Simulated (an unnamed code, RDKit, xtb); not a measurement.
# C6H12S: ranking a sample of isomers

Which of a sample of isomers of C6H12S is the most stable in the gas at 298.15 K, and what are its properties? The sample is small against all isomers, and the most stable one of this formula need not be in it.

The funnel: GFN2-xTB relaxations, single points with a density functional, relaxations at B3LYP-D3(BJ)/def2-SVP, harmonic vibrations (at GFN2-xTB), and a last energy at a higher level. All values are calculated.

**1. Possible bonding patterns**

Isomers were taken from a list of plausible structures; this is a sample, not all of them. That gives 5 candidates.

```
label                 SMILES     spin
 c021    C[C@@H]1CCC[C@@H]1S  singlet
 c499   C[C@@H]1CC[C@H](S)C1  singlet
 c883     C[C@@H]1CCC[C@H]1S  singlet
 c887  C[C@@H]1CC[C@@H](S)C1  singlet
 c931            CC1(S)CCCC1  singlet
```

Candidates are built by distance geometry, with a force field where one applies, in up to four conformers (letters a to d).

**2. Search with GFN2-xTB**

All 15 starts are relaxed the same way. One of them, c887a (taken from a list of positional isomers, embedded by distance geometry and MMFF94), in full:

File start.xyz:

```xyz
19
c887a
C      0.449816    -2.274323    -1.480409
C     -0.483551    -1.143363    -1.073271
C      0.288228     0.207198    -0.910801
C     -0.755656     1.056312    -0.151597
C     -1.526869     0.048721     0.744353
C     -1.130692    -1.316680     0.248042
S     -3.316269     0.340096     0.571310
H     -0.137836    -3.206216    -1.585858
H      0.904757    -2.086355    -2.424689
H      1.247588    -2.441525    -0.738750
H     -1.269614    -0.985509    -1.880427
H      0.558600     0.675125    -1.851033
H      1.161437     0.061260    -0.318286
H     -1.377475     1.574913    -0.881398
H     -0.255862     1.842506     0.470400
H     -1.260105     0.226145     1.812457
H     -3.432521     0.113663    -0.764823
H     -0.389127    -1.705762     0.967387
H     -1.975236    -1.985711     0.223032
```

On the command line:

```console
$ xtb start.xyz --gfn 2 --opt
```

Log, cut to the lines that bear on the results:

```text
* xtb version 6.7.1
[...]
          :  # basis functions                  46          :
[...]
          :  # electrons                        42          :
[...]
          :  Hamiltonian                  GFN2-xTB          :
[...]
          :  net charge                          0          :
          :  unpaired electrons                  0          :
[...]
   *** convergence criteria satisfied after 11 iterations ***
[...]
   *** GEOMETRY OPTIMIZATION CONVERGED AFTER 6 ITERATIONS ***
[...]
   *** convergence criteria satisfied after 3 iterations ***
[...]
         ::                     SUMMARY                     ::
         :::::::::::::::::::::::::::::::::::::::::::::::::::::
         :: total energy             -22.227890499249 Eh    ::
         :: gradient norm              0.000521816532 Eh/a0 ::
         :: HOMO-LUMO gap              4.510068577214 eV    ::
         ::.................................................::
         :: SCC energy               -22.509222304004 Eh    ::
         :: -> isotropic ES            0.006793305524 Eh    ::
         :: -> anisotropic ES          0.003405575402 Eh    ::
         :: -> anisotropic XC          0.013356344458 Eh    ::
         :: -> dispersion             -0.013875647016 Eh    ::
         :: repulsion energy           0.281331804755 Eh    ::
         :: add. restraining           0.000000000000 Eh    ::
         :: total charge              -0.000000000000 e     ::
         :::::::::::::::::::::::::::::::::::::::::::::::::::::
[...]
        21        2.0000           -0.3664255              -9.9709 (HOMO)
        22                         -0.2006836              -5.4609 (LUMO)
[...]
     #   Z          covCN         q      C6AA      α(0)
     1   6          3.753    -0.106    22.583     6.777
     2   6          3.873    -0.013    20.756     6.478
     3   6          3.831    -0.062    21.673     6.624
     4   6          3.843    -0.061    21.635     6.617
     5   6          3.861     0.041    19.852     6.336
     6   6          3.851    -0.065    21.706     6.627
     7  16          1.938    -0.303   154.192    20.900
     8   1          0.925     0.038     2.478     2.462
     9   1          0.925     0.038     2.481     2.463
    10   1          0.925     0.036     2.498     2.472
    11   1          0.924     0.028     2.614     2.528
    12   1          0.925     0.034     2.536     2.490
    13   1          0.924     0.035     2.513     2.479
    14   1          0.924     0.043     2.403     2.424
[...]
     #   Z sym  total        # sym  WBO       # sym  WBO       # sym  WBO
 ---------------------------------------------------------------------------
     1   6      3.997 --     2      1.012     8      0.986     9      0.986
                            10      0.986
     2   6      3.996 --     1      1.012     6      0.995     3      0.995
                            11      0.969
     3   6      3.997 --     4      1.005     2      0.995    12      0.979
                            13      0.978
     4   6      3.996 --     3      1.005     5      0.994    15      0.980
                            14      0.977
     5   6      3.972 --     6      0.997     4      0.994     7      0.979
                            16      0.971
     6   6      3.995 --     5      0.997     2      0.995    19      0.977
                            18      0.974
     7  16      2.015 --     5      0.979    17      0.962
[...]
molecular dipole:
                 x           y           z       tot (Debye)
 q only:        0.646      -0.249      -0.469
   full:        0.907      -0.293      -0.518       2.757
molecular quadrupole (traceless):
[...]
          | TOTAL ENERGY              -22.227890499249 Eh   |
          | GRADIENT NORM               0.000521816532 Eh/α |
          | HOMO-LUMO GAP               4.510068577214 eV   |
           -------------------------------------------------
[...]
```

**3. The minima found**

15 of the 15 relaxations converged. 15 distinct structures remain:

```
label  start           SMILES after     spin  energy (kcal/mol)
c887a  drawn  C[C@@H]1CC[C@@H](S)C1  singlet                0.0
c499a  drawn   C[C@@H]1CC[C@H](S)C1  singlet                0.3
c931c  drawn            CC1(S)CCCC1  singlet                0.3
c931a  drawn            CC1(S)CCCC1  singlet                0.4
c931b  drawn            CC1(S)CCCC1  singlet                0.5
c887d  drawn  C[C@@H]1CC[C@@H](S)C1  singlet                0.5
c883b  drawn     C[C@@H]1CCC[C@H]1S  singlet                0.6
c021a  drawn    C[C@@H]1CCC[C@@H]1S  singlet                0.9
c887c  drawn  C[C@@H]1CC[C@@H](S)C1  singlet                1.1
c883a  drawn     C[C@@H]1CCC[C@H]1S  singlet                1.1
c499b  drawn   C[C@@H]1CC[C@H](S)C1  singlet                1.4
c887b  drawn  C[C@@H]1CC[C@@H](S)C1  singlet                1.5
c021c  drawn    C[C@@H]1CCC[C@@H]1S  singlet                2.0
c021b  drawn    C[C@@H]1CCC[C@@H]1S  singlet                2.1
c021d  drawn    C[C@@H]1CCC[C@@H]1S  singlet                2.3
```

**4. Single points on the low minima**

A choice of the minima (the low ones first, few conformers of a pattern, up to a cap) and the lowest that fell apart get a single point at r2SCAN-D4/def2-SVP on the tight-binding geometry, and one at HF/STO-3G for comparison. Some singlets are also tried as triplets at the same geometry (label ending in t). Within 40 kcal/mol but not screened, among others: c931b, c887c, c887b, c021b, c021d. The first, c887a:

File input.yaml:

```yaml
crystal:
  periodic: [false, false, false]
  atoms:
    - {symbol: C, position_ang: [0.449102, -2.279472, -1.493195]}
    - {symbol: C, position_ang: [-0.462112, -1.128089, -1.097651]}
    - {symbol: C, position_ang: [0.270451, 0.202876, -0.916823]}
    - {symbol: C, position_ang: [-0.726657, 1.070285, -0.147661]}
    - {symbol: C, position_ang: [-1.530778, 0.087924, 0.720530]}
    - {symbol: C, position_ang: [-1.126722, -1.321024, 0.268580]}
    - {symbol: S, position_ang: [-3.337034, 0.368283, 0.585837]}
    - {symbol: H, position_ang: [-0.118117, -3.203906, -1.576427]}
    - {symbol: H, position_ang: [0.920880, -2.077943, -2.452261]}
    - {symbol: H, position_ang: [1.230348, -2.420815, -0.749057]}
    - {symbol: H, position_ang: [-1.236544, -1.007257, -1.863643]}
    - {symbol: H, position_ang: [0.563880, 0.654248, -1.863406]}
    - {symbol: H, position_ang: [1.169837, 0.040892, -0.319857]}
    - {symbol: H, position_ang: [-1.392415, 1.581030, -0.845468]}
    - {symbol: H, position_ang: [-0.234818, 1.831730, 0.456328]}
    - {symbol: H, position_ang: [-1.342250, 0.236035, 1.784472]}
    - {symbol: H, position_ang: [-3.420545, 0.097412, -0.715314]}
    - {symbol: H, position_ang: [-0.398068, -1.733455, 0.969275]}
    - {symbol: H, position_ang: [-1.978826, -1.998260, 0.231379]}
basis:
  gaussian: {orbitals: def2-SVP}
hamiltonian: {xc: r2scan, dispersion: d4}
scf: {lower_state_search: off}
output: {orbitals: {seedname: orbitals}}
```

On the command line:

```console
$ dft run input.yaml --threads 2 --pin off --max-ram 5220MiB --events-out events.jsonl --progress --plain --runs-dir runs
```

Log, cut to the lines that bear on the results:

```text
Warning: RAYON_NUM_THREADS=2 ignored (pool sized by the plan → 2); use --threads N
Functional definition: r2SCAN
  name "r2SCAN"
[...]
1849 factors; their error is unknown
[...]
mean field -17240.69721831 eV, -633.5839366088 hartree, gradient 9.4e-6 eV, S^2 0.000000; 0 other end points of the search recorded, 0 dependent functions left out
reference -17240.69722981 eV, -633.5839370312 hartree; 32, 32 occupied and 130, 130 virtual orbitals, 1849 factors
Total energy: -17240.82888236 eV, -633.5887751733 hartree
Checks for a lower state left out: stability, starts, cluster_reference, orbital_swaps, neighbouring_geometries, increment
```

Wall time 5.1 s (2 threads of Arm Neoverse V1, shared host); peak memory 0.22 GiB.

Relative energies in kcal/mol, each column from its lowest structure that stays in one piece:

```
 label                 SMILES     spin  GFN2-xTB  HF/STO-3G  r2SCAN-D4/def2-SVP
 c931a            CC1(S)CCCC1  singlet       0.4        1.9                 0.0
 c931c            CC1(S)CCCC1  singlet       0.3        2.1                 1.3
 c883a     C[C@@H]1CCC[C@H]1S  singlet       1.1        0.4                 1.4
 c021c    C[C@@H]1CCC[C@@H]1S  singlet       2.0        2.8                 1.8
 c021a    C[C@@H]1CCC[C@@H]1S  singlet       0.9        2.1                 1.9
 c499a   C[C@@H]1CC[C@H](S)C1  singlet       0.3        0.0                 2.1
 c499b   C[C@@H]1CC[C@H](S)C1  singlet       1.4        0.7                 2.2
 c887a  C[C@@H]1CC[C@@H](S)C1  singlet       0.0        1.0                 2.6
 c883b     C[C@@H]1CCC[C@H]1S  singlet       0.6        2.4                 3.1
 c887d  C[C@@H]1CC[C@@H](S)C1  singlet       0.5        1.4                 3.2
c931at            CC1(S)CCCC1  triplet         –          –               119.2
c883at     C[C@@H]1CCC[C@H]1S  triplet         –          –               122.7
```

**5. Third filter: density-functional geometries**

5 candidates are relaxed at B3LYP-D3(BJ)/def2-SVP (chosen among the lowest in one piece, one conformer a pattern). The first, c931a:

File input.yaml:

```yaml
crystal:
  periodic: [false, false, false]
  atoms:
    - symbol: C
      position_ang: [-0.005184, -1.538773, -1.187353]
    - symbol: C
      position_ang: [0.264570, -0.900791, 0.164033]
    - symbol: C
      position_ang: [-0.966455, -0.807995, 1.063708]
    - symbol: C
      position_ang: [-0.605204, 0.241771, 2.120941]
    - symbol: C
      position_ang: [0.512173, 1.104198, 1.500579]
    - symbol: C
      position_ang: [0.736949, 0.549312, 0.090670]
    - symbol: S
      position_ang: [1.519413, -1.924191, 1.066562]
    - symbol: H
      position_ang: [-0.782001, -0.987617, -1.715181]
    - symbol: H
      position_ang: [0.894729, -1.537682, -1.800359]
    - symbol: H
      position_ang: [-0.335286, -2.567687, -1.059834]
    - symbol: H
      position_ang: [2.482931, -1.780957, 0.158895]
    - symbol: H
      position_ang: [-1.813495, -0.471482, 0.462059]
    - symbol: H
      position_ang: [-1.223741, -1.769852, 1.505585]
    - symbol: H
      position_ang: [-1.473979, 0.839745, 2.392219]
    - symbol: H
      position_ang: [-0.242135, -0.248130, 3.023716]
    - symbol: H
      position_ang: [1.425528, 1.010118, 2.087238]
    - symbol: H
      position_ang: [0.241887, 2.158734, 1.470308]
    - symbol: H
      position_ang: [1.775061, 0.638023, -0.229285]
    - symbol: H
      position_ang: [0.112407, 1.078772, -0.632823]
basis:
  gaussian:
    orbitals: def2-SVP
hamiltonian:
  xc: {name: B3LYP}
  dispersion: d3bj
scf:
  lower_state_search: off
relax:
  f_tol: 0.006
```

On the command line:

```console
$ dft run input.yaml --threads 2 --pin off --max-ram 5220MiB --events-out events.jsonl --progress --plain --runs-dir runs
```

Log:

```text
Warning: RAYON_NUM_THREADS=2 ignored (pool sized by the plan → 2); use --threads N
The last accepted step is kept in runs//last_step.txt (removed where the run ends without a failure and the disk answers)
Functional definition: B3LYP
  name "B3LYP"
  parameter a0 = 0.2
  parameter ax = 0.72
  parameter ac = 0.81
  exchange = (1 - a0 - ax)*slater_x + ax*b88_x + a0*exact_x
  correlation = (1 - ac)*vwn_rpa_c + ac*lyp_c
these checks for a lower state are left out or cut short: stability, starts, cluster_reference, orbital_swaps, neighbouring_geometries, increment
1845 factors; integrals over basis functions are off by at most 3.0e-4 eV
mean field evaluation 1: about -17234.0297 eV, gradient 6.8e1 eV
mean field evaluation 2: about -17224.2496 eV, gradient 9.2e1 eV
mean field evaluation 4: about -17245.9159 eV, gradient 4.5e0 eV
mean field evaluation 8: about -17246.0026 eV, gradient 4.1e-2 eV
mean field evaluation 16: about -17246.0026 eV, gradient 4.6e-6 eV
mean field -17246.00259236 eV, -633.7789055089 hartree, gradient 4.7e-6 eV, S^2 0.000000; 0 other end points of the search recorded, 0 dependent functions left out
the calculation of the forces begins
reference -17246.00284994 eV, -633.7789149749 hartree; 32, 32 occupied and 130, 130 virtual orbitals, 1845 factors
relax step   1: F+E_penalty+E_count = -17246.93393516 eV  Δ(F+E_penalty+E_count) = +0.000e0 eV  max|allowed force component| = 6.229e-1 eV/Å  Δτ_max = 0.0000 Å  (15 SCF iters, accepted)
these checks for a lower state are left out or cut short: stability, starts, cluster_reference, orbital_swaps, neighbouring_geometries, increment
1845 factors; integrals over basis functions are off by at most 3.1e-4 eV
mean field -17246.06634871 eV, -633.7812485113 hartree, gradient 3.0e-6 eV, S^2 0.000000; 0 other end points of the search recorded, 0 dependent functions left out
the calculation of the forces begins
reference -17246.06660777 eV, -633.7812580319 hartree; 32, 32 occupied and 130, 130 virtual orbitals, 1845 factors
relax step   2: F+E_penalty+E_count = -17246.98954148 eV  Δ(F+E_penalty+E_count) = -5.561e-2 eV  max|allowed force component| = 1.689e-1 eV/Å  Δτ_max = 0.0692 Å  (19 SCF iters, accepted)
these checks for a lower state are left out or cut short: stability, starts, cluster_reference, orbital_swaps, neighbouring_geometries, increment
1845 factors; integrals over basis functions are off by at most 3.2e-4 eV
mean field evaluation 32: about -17246.0740 eV, gradient 2.5e-6 eV
mean field -17246.07404645 eV, -633.7815313984 hartree, gradient 2.5e-6 eV, S^2 0.000000; 0 other end points of the search recorded, 0 dependent functions left out
the calculation of the forces begins
reference -17246.07430605 eV, -633.7815409384 hartree; 32, 32 occupied and 130, 130 virtual orbitals, 1845 factors
relax step   3: F+E_penalty+E_count = -17246.99464308 eV  Δ(F+E_penalty+E_count) = -5.102e-3 eV  max|allowed force component| = 9.160e-2 eV/Å  Δτ_max = 0.0399 Å  (19 SCF iters, accepted)
[... 5 lines left out ...]
relax step   4: F+E_penalty+E_count = -17246.99527194 eV  Δ(F+E_penalty+E_count) = -6.289e-4 eV  max|allowed force component| = 1.887e-2 eV/Å  Δτ_max = 0.0086 Å  (13 SCF iters, accepted)
[... 5 lines left out ...]
relax step   5: F+E_penalty+E_count = -17246.99546959 eV  Δ(F+E_penalty+E_count) = -1.976e-4 eV  max|allowed force component| = 6.690e-3 eV/Å  Δτ_max = 0.0131 Å  (14 SCF iters, accepted)
[... 5 lines left out ...]
relax step   6: F+E_penalty+E_count = -17246.99559539 eV  Δ(F+E_penalty+E_count) = -1.258e-4 eV  max|allowed force component| = 6.559e-3 eV/Å  Δτ_max = 0.0142 Å  (13 SCF iters, accepted)
[... 5 lines left out ...]
relax step   7: F+E_penalty+E_count = -17246.99559094 eV  Δ(F+E_penalty+E_count) = +4.447e-6 eV  max|allowed force component| = 2.649e-2 eV/Å  Δτ_max = 0.0122 Å  (13 SCF iters, rejected (line search))
[... 5 lines left out ...]
relax step   8: F+E_penalty+E_count = -17246.99563253 eV  Δ(F+E_penalty+E_count) = -3.714e-5 eV  max|allowed force component| = 1.765e-3 eV/Å  Δτ_max = 0.0059 Å  (12 SCF iters, accepted)
these checks for a lower state are left out or cut short: stability, starts, cluster_reference, orbital_swaps, neighbouring_geometries, increment
1845 factors; integrals over basis functions are off by at most 3.2e-4 eV
mean field evaluation 64: about -17246.0346 eV, gradient 1.7e-3 eV
mean field -17246.07445643 eV, -633.7815464646 hartree, gradient 2.4e-6 eV, S^2 0.000000; 0 other end points of the search recorded, 0 dependent functions left out
the calculation of the forces begins
reference -17246.07471597 eV, -633.7815560027 hartree; 32, 32 occupied and 130, 130 virtual orbitals, 1845 factors
relax step   9: F+E_penalty+E_count = -17246.99566760 eV  Δ(F+E_penalty+E_count) = -3.507e-5 eV  max|allowed force component| = 5.223e-3 eV/Å  Δτ_max = 0.0168 Å  (19 SCF iters, accepted)
Total energy: -17246.99592715 eV, -633.8154098889 hartree
Atom 0 at    -0.012301    -1.545400    -1.203543 Å, force    -0.001647    -0.000448    -0.000124 eV/Å
Atom 1 at     0.275752    -0.917683     0.154927 Å, force     0.001283    -0.003475     0.001239 eV/Å
Atom 2 at    -0.957825    -0.821862     1.074867 Å, force    -0.001229     0.005223    -0.004458 eV/Å
Atom 3 at    -0.613772     0.252648     2.129730 Å, force     0.001019     0.000097     0.003941 eV/Å
Atom 4 at     0.532564     1.102327     1.510573 Å, force    -0.001462     0.000019     0.002161 eV/Å
Atom 5 at     0.725751     0.551970     0.087296 Å, force    -0.000669    -0.000984    -0.000861 eV/Å
Atom 6 at     1.528081    -1.945954     1.080530 Å, force     0.001947     0.000698    -0.000683 eV/Å
Atom 7 at    -0.778447    -0.959439    -1.740087 Å, force    -0.000236     0.000333    -0.000624 eV/Å
Atom 8 at     0.893009    -1.571779    -1.830346 Å, force     0.000206     0.000459     0.000007 eV/Å
Atom 9 at    -0.376383    -2.577443    -1.092786 Å, force     0.000128     0.000137     0.000045 eV/Å
Atom 10 at     2.556252    -1.729592     0.227588 Å, force     0.001297    -0.001023     0.000465 eV/Å
Atom 11 at    -1.805696    -0.491887     0.450934 Å, force    -0.000868    -0.000957     0.000891 eV/Å
Atom 12 at    -1.239891    -1.793467     1.509429 Å, force     0.001222     0.001007    -0.000410 eV/Å
Atom 13 at    -1.496649     0.861679     2.376482 Å, force     0.001989    -0.001172    -0.000872 eV/Å
Atom 14 at    -0.280039    -0.216288     3.066833 Å, force    -0.000759     0.001888    -0.001479 eV/Å
Atom 15 at     1.456399     0.966749     2.090675 Å, force    -0.001689     0.000557    -0.001099 eV/Å
Atom 16 at     0.305738     2.179062     1.504182 Å, force    -0.000223    -0.001408     0.000710 eV/Å
Atom 17 at     1.751168     0.669505    -0.295885 Å, force    -0.000586    -0.001042     0.000239 eV/Å
Atom 18 at     0.054457     1.072369    -0.619721 Å, force     0.000278     0.000093     0.000912 eV/Å
Dipole moment:    -0.084174     0.191698    -0.216560 e Å
Checks for a lower state left out: stability, starts, cluster_reference, orbital_swaps, neighbouring_geometries, increment
```

It took 63 s on 2 threads of Arm Neoverse V1, shared host; peak memory 0.49 GiB.

Energy change by step (eV): 0.0000, -0.0556, -0.0607, -0.0613, -0.0615, -0.0617, -0.0617, -0.0617, -0.0617.

After the run. Some bond lengths: C1–C2 1.524 Å, C2–C3 1.542 Å, C3–C4 1.545 Å, C4–C5 1.555 Å, C2–C6 1.538 Å, C5–C6 1.538 Å, C2–S7 1.866 Å, C1–H8 1.104 Å, C1–H9 1.101 Å, C1–H10 1.100 Å, S7–H11 1.353 Å, C3–H12 1.103 Å, C3–H13 1.101 Å, C4–H14 1.101 Å, C4–H15 1.100 Å, C5–H16 1.099 Å. Some angles: C1–C2–C3 114.0°, C1–C2–C6 114.2°, C1–C2–S7 110.0°, C3–C2–C6 101.6°, C3–C2–S7 106.0°, C6–C2–S7 110.6°, C2–C3–C4 105.8°, C3–C4–C5 105.8°, C4–C5–C6 105.4°, C2–C6–C5 105.3°.

(Continued in part 2 of 2.)
